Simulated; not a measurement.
# C65O2 slab: levels of theory

Aim: for C65O2 slab, compare levels of theory.

Computed with an electronic-structure code (DFT r2SCAN+rVV10, scalar-relativistic, plane waves, PAW, and further levels as typed in the inputs, unless a step's input says otherwise).

## (1) The system as given

The structure is triclinic, space group P1 (No. 1). Conventional cell: a = 9.840 Å, b = 9.840 Å, c = 21.350 Å, α = 90.00°, β = 90.00°, γ = 120.00°. Around C (site symmetry 1) lie 3 C at 1.42 Å. 

Coordinates:

```cif
data_structure
_symmetry_space_group_name_H-M 'P1'
_symmetry_Int_Tables_number 1
_cell_length_a 9.8400
_cell_length_b 9.8400
_cell_length_c 21.3500
_cell_angle_alpha 90.000
_cell_angle_beta 90.000
_cell_angle_gamma 120.000
_cell_volume 1790.27
loop_
_atom_site_label
_atom_site_type_symbol
_atom_site_symmetry_multiplicity
_atom_site_Wyckoff_symbol
_atom_site_fract_x
_atom_site_fract_y
_atom_site_fract_z
_atom_site_occupancy
C1 C 1 a 0.00000 0.00000 0.57845 1
C2 C 1 a 0.91667 0.08333 0.57845 1
C3 C 1 a 0.00000 0.00000 0.42155 1
C4 C 1 a 0.08333 0.16667 0.42155 1
C5 C 1 a 0.75000 0.00000 0.57845 1
C6 C 1 a 0.66667 0.08333 0.57845 1
C7 C 1 a 0.75000 0.00000 0.42155 1
C8 C 1 a 0.83333 0.16667 0.42155 1
C9 C 1 a 0.50000 0.00000 0.57845 1
C10 C 1 a 0.41667 0.08333 0.57845 1
C11 C 1 a 0.50000 0.00000 0.42155 1
C12 C 1 a 0.58333 0.16667 0.42155 1
C13 C 1 a 0.25000 0.00000 0.57845 1
C14 C 1 a 0.16667 0.08333 0.57845 1
C15 C 1 a 0.25000 0.00000 0.42155 1
C16 C 1 a 0.33333 0.16667 0.42155 1
C17 C 1 a 0.25000 0.25000 0.57845 1
C18 C 1 a 0.16667 0.33333 0.57845 1
C19 C 1 a 0.25000 0.25000 0.42155 1
C20 C 1 a 0.33333 0.41667 0.42155 1
C21 C 1 a 0.00000 0.25000 0.57845 1
C22 C 1 a 0.91667 0.33333 0.57845 1
C23 C 1 a 0.00000 0.25000 0.42155 1
C24 C 1 a 0.08333 0.41667 0.42155 1
C25 C 1 a 0.75000 0.25000 0.57845 1
C26 C 1 a 0.66667 0.33333 0.57845 1
C27 C 1 a 0.75000 0.25000 0.42155 1
C28 C 1 a 0.83333 0.41667 0.42155 1
C29 C 1 a 0.50000 0.25000 0.57845 1
C30 C 1 a 0.41667 0.33333 0.57845 1
C31 C 1 a 0.50000 0.25000 0.42155 1
C32 C 1 a 0.58333 0.41667 0.42155 1
C33 C 1 a 0.50000 0.50000 0.57845 1
C34 C 1 a 0.41667 0.58333 0.57845 1
C35 C 1 a 0.50000 0.50000 0.42155 1
C36 C 1 a 0.58333 0.66667 0.42155 1
C37 C 1 a 0.25000 0.50000 0.57845 1
C38 C 1 a 0.16667 0.58333 0.57845 1
C39 C 1 a 0.25000 0.50000 0.42155 1
C40 C 1 a 0.33333 0.66667 0.42155 1
C41 C 1 a 0.00000 0.50000 0.57845 1
C42 C 1 a 0.91667 0.58333 0.57845 1
C43 C 1 a 0.00000 0.50000 0.42155 1
C44 C 1 a 0.08333 0.66667 0.42155 1
C45 C 1 a 0.75000 0.50000 0.57845 1
C46 C 1 a 0.66667 0.58333 0.57845 1
C47 C 1 a 0.75000 0.50000 0.42155 1
C48 C 1 a 0.83333 0.66667 0.42155 1
C49 C 1 a 0.75000 0.75000 0.57845 1
C50 C 1 a 0.66667 0.83333 0.57845 1
C51 C 1 a 0.75000 0.75000 0.42155 1
C52 C 1 a 0.83333 0.91667 0.42155 1
C53 C 1 a 0.50000 0.75000 0.57845 1
C54 C 1 a 0.41667 0.83333 0.57845 1
C55 C 1 a 0.50000 0.75000 0.42155 1
C56 C 1 a 0.58333 0.91667 0.42155 1
C57 C 1 a 0.25000 0.75000 0.57845 1
C58 C 1 a 0.16667 0.83333 0.57845 1
C59 C 1 a 0.25000 0.75000 0.42155 1
C60 C 1 a 0.33333 0.91667 0.42155 1
C61 C 1 a 0.00000 0.75000 0.57845 1
C62 C 1 a 0.91667 0.83333 0.57845 1
C63 C 1 a 0.00000 0.75000 0.42155 1
C64 C 1 a 0.08333 0.91667 0.42155 1
O1 O 1 a 0.96482 0.05754 0.72740 1
C65 C 1 a 0.08333 0.16667 0.72600 1
O2 O 1 a 0.20224 0.28557 0.72600 1
```

## (2) Relaxing the atoms: C65O2 slab, no spin

input.yaml

```yaml
crystal:
  lattice:
    - [9.84, 0.0, 0.0]
    - [-4.92, 8.5216899732, 0.0]
    - [0.0, 0.0, 21.35]
  atoms:
    - { symbol: C, position: [0.0, 0.0, 0.5784543326] }
    - { symbol: C, position: [0.0833333333, 0.1666666667, 0.5784543326] }
    - { symbol: C, position: [0.0, 0.0, 0.4215456674] }
    - { symbol: C, position: [0.1666666667, 0.0833333333, 0.4215456674] }
    - { symbol: C, position: [0.0, 0.25, 0.5784543326] }
    - { symbol: C, position: [0.0833333333, 0.4166666667, 0.5784543326] }
    - { symbol: C, position: [0.0, 0.25, 0.4215456674] }
    - { symbol: C, position: [0.1666666667, 0.3333333333, 0.4215456674] }
    - { symbol: C, position: [0.0, 0.5, 0.5784543326] }
    - { symbol: C, position: [0.0833333333, 0.6666666667, 0.5784543326] }
    - { symbol: C, position: [0.0, 0.5, 0.4215456674] }
    - { symbol: C, position: [0.1666666667, 0.5833333333, 0.4215456674] }
    - { symbol: C, position: [0.0, 0.75, 0.5784543326] }
    - { symbol: C, position: [0.0833333333, 0.9166666667, 0.5784543326] }
    - { symbol: C, position: [0.0, 0.75, 0.4215456674] }
    - { symbol: C, position: [0.1666666667, 0.8333333333, 0.4215456674] }
    - { symbol: C, position: [0.25, 0.0, 0.5784543326] }
    - { symbol: C, position: [0.3333333333, 0.1666666667, 0.5784543326] }
    - { symbol: C, position: [0.25, 0.0, 0.4215456674] }
    - { symbol: C, position: [0.4166666667, 0.0833333333, 0.4215456674] }
    - { symbol: C, position: [0.25, 0.25, 0.5784543326] }
    - { symbol: C, position: [0.3333333333, 0.4166666667, 0.5784543326] }
    - { symbol: C, position: [0.25, 0.25, 0.4215456674] }
    - { symbol: C, position: [0.4166666667, 0.3333333333, 0.4215456674] }
    - { symbol: C, position: [0.25, 0.5, 0.5784543326] }
    - { symbol: C, position: [0.3333333333, 0.6666666667, 0.5784543326] }
    - { symbol: C, position: [0.25, 0.5, 0.4215456674] }
    - { symbol: C, position: [0.4166666667, 0.5833333333, 0.4215456674] }
    - { symbol: C, position: [0.25, 0.75, 0.5784543326] }
    - { symbol: C, position: [0.3333333333, 0.9166666667, 0.5784543326] }
    - { symbol: C, position: [0.25, 0.75, 0.4215456674] }
    - { symbol: C, position: [0.4166666667, 0.8333333333, 0.4215456674] }
    - { symbol: C, position: [0.5, 0.0, 0.5784543326] }
    - { symbol: C, position: [0.5833333333, 0.1666666667, 0.5784543326] }
    - { symbol: C, position: [0.5, 0.0, 0.4215456674] }
    - { symbol: C, position: [0.6666666667, 0.0833333333, 0.4215456674] }
    - { symbol: C, position: [0.5, 0.25, 0.5784543326] }
    - { symbol: C, position: [0.5833333333, 0.4166666667, 0.5784543326] }
    - { symbol: C, position: [0.5, 0.25, 0.4215456674] }
    - { symbol: C, position: [0.6666666667, 0.3333333333, 0.4215456674] }
    - { symbol: C, position: [0.5, 0.5, 0.5784543326] }
    - { symbol: C, position: [0.5833333333, 0.6666666667, 0.5784543326] }
    - { symbol: C, position: [0.5, 0.5, 0.4215456674] }
    - { symbol: C, position: [0.6666666667, 0.5833333333, 0.4215456674] }
    - { symbol: C, position: [0.5, 0.75, 0.5784543326] }
    - { symbol: C, position: [0.5833333333, 0.9166666667, 0.5784543326] }
    - { symbol: C, position: [0.5, 0.75, 0.4215456674] }
    - { symbol: C, position: [0.6666666667, 0.8333333333, 0.4215456674] }
    - { symbol: C, position: [0.75, 0.0, 0.5784543326] }
    - { symbol: C, position: [0.8333333333, 0.1666666667, 0.5784543326] }
    - { symbol: C, position: [0.75, 0.0, 0.4215456674] }
    - { symbol: C, position: [0.9166666667, 0.0833333333, 0.4215456674] }
    - { symbol: C, position: [0.75, 0.25, 0.5784543326] }
    - { symbol: C, position: [0.8333333333, 0.4166666667, 0.5784543326] }
    - { symbol: C, position: [0.75, 0.25, 0.4215456674] }
    - { symbol: C, position: [0.9166666667, 0.3333333333, 0.4215456674] }
    - { symbol: C, position: [0.75, 0.5, 0.5784543326] }
    - { symbol: C, position: [0.8333333333, 0.6666666667, 0.5784543326] }
    - { symbol: C, position: [0.75, 0.5, 0.4215456674] }
    - { symbol: C, position: [0.9166666667, 0.5833333333, 0.4215456674] }
    - { symbol: C, position: [0.75, 0.75, 0.5784543326] }
    - { symbol: C, position: [0.8333333333, 0.9166666667, 0.5784543326] }
    - { symbol: C, position: [0.75, 0.75, 0.4215456674] }
    - { symbol: C, position: [0.9166666667, 0.8333333333, 0.4215456674] }
    - { symbol: O, position: [0.057539433, 0.0927211426, 0.7274004684] }
    - { symbol: C, position: [0.1666666667, 0.0833333333, 0.7259953162] }
    - { symbol: O, position: [0.2855691057, 0.0833333333, 0.7259953162] }
scf:
  occupations: { method: gaussian, width: 0.05 }
output:
  forces: true
hamiltonian:
  xc: r2scan
  dispersion: rvv10
kpoints:
  mp_grid: { grid: [3, 3, 1] }
efield:
  axis: 3
  dipole_correction: true
relax:
  f_tol: 0.004
  max_steps: 50
  constraints:
    - { sites: [0, 1, 2, 3, 4, 5, 6, 7, 8, 9, 10, 11, 12, 13, 14, 15, 16, 17, 18, 19, 20, 21, 22, 23, 24, 25, 26, 27, 28, 29, 30, 31, 32, 33, 34, 35, 36, 37, 38, 39, 40, 41, 42, 43, 44, 45, 46, 47, 48, 49, 50, 51, 52, 53, 54, 55, 56, 57, 58, 59, 60, 61, 62, 63] }
```

Started as:

```sh
> dft run input.yaml --threads 8 --pin off --max-ram 12288MiB --backend cpu --events-out ev --progress --plain --runs-dir out
```

The log of the run, shortened:

```text
Warning: RAYON_NUM_THREADS=8 ignored (pool sized by the plan → 8); use --threads N
[...]
Pseudopotentials: kind: paw
Pseudopotential: C, paw, valence charge 4, recommended cutoff 500 eV (meta_gga), C.paw
Pseudopotential: O, paw, valence charge 6, recommended cutoff 500 eV (meta_gga), O.paw
Functional definition: r2SCAN+rVV10
[...]
Crystal: 67 atoms, lattice volume = 1790.271 Å³
Basis set: ecut = 500 eV, 45383 PW (Γ), exchange–correlation on 324×324×720 points (64 copies of the dense FFT grid, shifted against one another)
Bands: 203, of which v1, the nominal top of the filled ones, is band 136 counted from 1 (135 counted from 0)
Symmetry: 1 space group operations
Space group: P1 (ITA 1), of the structure as read, at distance tolerance 1.2e-4 Å
k-points: 5 of 9 (time reversal used)
[...]
rVV10 density: all electrons in the spheres
[...]
SCF iter   1: F=—  HF=-17479.008483 eV  |F-HF|=—  |Δ(HF+E_count)|=         —  Δρ=5.39e-3  dr2=3.32e-1  dr2_τ=1.35e1  ethr=1.77e-3  p=-0.113 e·Å  D=-1.14e-2 V/Å  ΔV_dip=0.24 eV  dr2_dipole=3.02e-3  V_vac-E_F(+/−)=4.71/4.46 eV  ⟨swp⟩=13.4  Hψ=7130  notcnv=0  defer=194
[...]
relax step   1: F+E_penalty+E_count = -17480.22731493 eV  Δ(F+E_penalty+E_count) = +0.000e0 eV  max|allowed force component| = 4.785e0 eV/Å  Δτ_max = 0.0000 Å  (10 SCF iters, dr2 threshold 4.00e-7 eV, accepted)
[...]
    - { symbol: C, position: [0.5, 0.75, 0.5784543325999999] }
    - { symbol: C, position: [0.5833333333, 0.9166666667, 0.5784543325999999] }
    - { symbol: C, position: [0.5, 0.75, 0.42154566739999993] }
    - { symbol: C, position: [0.6666666667, 0.8333333333, 0.42154566739999993] }
    - { symbol: C, position: [0.75, 0.0, 0.5784543325999999] }
    - { symbol: C, position: [0.8333333333, 0.1666666667, 0.5784543325999999] }
    - { symbol: C, position: [0.75, 0.0, 0.42154566739999993] }
    - { symbol: C, position: [0.9166666667, 0.0833333333, 0.42154566739999993] }
    - { symbol: C, position: [0.75, 0.25, 0.5784543325999999] }
    - { symbol: C, position: [0.8333333333, 0.4166666667, 0.5784543325999999] }
    - { symbol: C, position: [0.75, 0.25, 0.42154566739999993] }
    - { symbol: C, position: [0.9166666667, 0.3333333333, 0.42154566739999993] }
    - { symbol: C, position: [0.75, 0.5, 0.5784543325999999] }
    - { symbol: C, position: [0.8333333333, 0.6666666667, 0.5784543325999999] }
    - { symbol: C, position: [0.75, 0.5, 0.42154566739999993] }
    - { symbol: C, position: [0.9166666667000001, 0.5833333333, 0.42154566739999993] }
    - { symbol: C, position: [0.75, 0.75, 0.5784543325999999] }
    - { symbol: C, position: [0.8333333332999999, 0.9166666667, 0.5784543325999999] }
    - { symbol: C, position: [0.75, 0.75, 0.42154566739999993] }
    - { symbol: C, position: [0.9166666667000001, 0.8333333333, 0.42154566739999993] }
    - { symbol: O, position: [0.17375695981135872, 0.08388825884474393, 0.7246873411732074] }
    - { symbol: C, position: [0.2917875011284637, 0.0838663605210314, 0.724468203501797] }
    - { symbol: O, position: [0.4098188979889427, 0.08384779675251422, 0.7247433956778419] }
```

Wall time 20 min (8 threads of Intel Xeon 6975P-C (Granite Rapids), shared host); peak memory 9.5 GiB.

Step by step:

```
step  E - E(step 1) (eV/cell)  largest force component (eV/Å)
   1                   0.0000                          4.7855
   2                  -0.0813                          0.7323
   3                  -0.0895                          0.5467
   4                  -0.0955                          0.0252
   5                  -0.0955                          0.0253
   6                  -0.0956                          0.0047
   7                  -0.0957                          0.0464
   8                  -0.0969                          0.2378
   9                  -0.1001                          0.4077
  10                  -0.1064                          0.4280
  11                  -0.1137                          0.3188
  12                  -0.1194                          0.0612
  13                  -0.1206                          0.0998
  14                  -0.1195                          0.2785
  15                  -0.1212                          0.0736
  16                  -0.1217                          0.0357
  17                  -0.1217                          0.0086
  18                  -0.1217                          0.0065
  19                  -0.1217                          0.0084
  20                  -0.1217                          0.0033
  21                  -0.1217                          0.0033
  22                  -0.1218                          0.0033
  23                  -0.1218                          0.0038
  24                  -0.1218                          0.0045
  25                  -0.1218                          0.0009
```

Step 1 is the start. Step 14 was tried and not accepted.

A dipole layer in the vacuum cancels the field that periodic copies would set up if the slab's two faces differ.

Atoms 1, 2, 3, 4, 5, 6, 7, 8, 9, 10, 11, 12, 13, 14, 15, 16, 17, 18, 19, 20, 21, 22, 23, 24, 25, 26, 27, 28, 29, 30, 31, 32, 33, 34, 35, 36, 37, 38, 39, 40, 41, 42, 43, 44, 45, 46, 47, 48, 49, 50, 51, 52, 53, 54, 55, 56, 57, 58, 59, 60, 61, 62, 63, 64, counted from 1, stay fixed.

## (3) Relaxing the atoms: r2SCAN


Edit input.yaml of step 2 so:

```diff
@@ -79,3 +79,2 @@
   xc: r2scan
-  dispersion: rvv10
 kpoints:
```

Started as:

```sh
> dft run input.yaml --threads 8 --pin off --max-ram 12288MiB --backend cpu --events-out ev --progress --plain --runs-dir out
```

The log of the run, shortened:

```text
Warning: RAYON_NUM_THREADS=8 ignored (pool sized by the plan → 8); use --threads N
[...]
[... 3 set-up lines as earlier in the session ...]
Functional definition: r2SCAN
[...]
Crystal: 67 atoms, lattice volume = 1790.271 Å³
Basis set: ecut = 500 eV, 45383 PW (Γ), exchange–correlation on 288×288×640 points (64 copies of the dense FFT grid, shifted against one another)
Bands: 203, of which v1, the nominal top of the filled ones, is band 136 counted from 1 (135 counted from 0)
[... 2 set-up lines as earlier in the session ...]
k-points: 5 of 9 (time reversal used)
[...]
    - { symbol: C, position: [0.8333333333, 0.4166666667, 0.5784543325999999] }
    - { symbol: C, position: [0.75, 0.25, 0.42154566739999993] }
    - { symbol: C, position: [0.9166666667, 0.3333333333, 0.42154566739999993] }
    - { symbol: C, position: [0.75, 0.5, 0.5784543325999999] }
    - { symbol: C, position: [0.8333333333, 0.6666666667, 0.5784543325999999] }
    - { symbol: C, position: [0.75, 0.5, 0.42154566739999993] }
    - { symbol: C, position: [0.9166666667000001, 0.5833333333, 0.42154566739999993] }
    - { symbol: C, position: [0.75, 0.75, 0.5784543325999999] }
    - { symbol: C, position: [0.8333333332999999, 0.9166666667, 0.5784543325999999] }
    - { symbol: C, position: [0.75, 0.75, 0.42154566739999993] }
    - { symbol: C, position: [0.9166666667000001, 0.8333333333, 0.42154566739999993] }
    - { symbol: O, position: [0.17382163279281038, 0.08362641158969422, 0.730553617371832] }
    - { symbol: C, position: [0.29199896563253236, 0.08396280535243879, 0.7303520218787566] }
    - { symbol: O, position: [0.4101749595576169, 0.08429492342838306, 0.730546671861716] }
```

Wall time 6.6 min (8 threads of Intel Xeon 6975P-C (Granite Rapids), shared host); peak memory 10 GiB.

Step by step:

| step | energy from step 1 (eV/cell) | largest force component (eV/Å) |
| --- | --- | --- |
| 1 | 0.0000 | 4.7856 |
| 2 | -0.0942 | 0.7329 |
| 3 | -0.0987 | 0.5508 |
| 4 | -0.1001 | 0.7711 |
| 5 | -0.1048 | 0.0911 |
| 6 | -0.1050 | 0.0050 |
| 7 | -0.1052 | 0.1023 |
| 8 | -0.1053 | 0.0489 |
| 9 | -0.1067 | 0.1641 |
| 10 | -0.1099 | 0.1958 |
| 11 | -0.1140 | 0.1548 |
| 12 | -0.1177 | 0.1479 |
| 13 | -0.1205 | 0.1518 |
| 14 | -0.1220 | 0.0470 |
| 15 | -0.1221 | 0.0299 |
| 16 | -0.1221 | 0.0023 |
| 17 | -0.1221 | 0.0023 |
| 18 | -0.1221 | 0.0054 |
| 19 | -0.1221 | 0.0064 |
| 20 | -0.1221 | 0.0116 |
| 21 | -0.1221 | 0.0041 |
| 22 | -0.1221 | 0.0006 |

Step 1 is the start.

(Continued in part 2 of 2.)
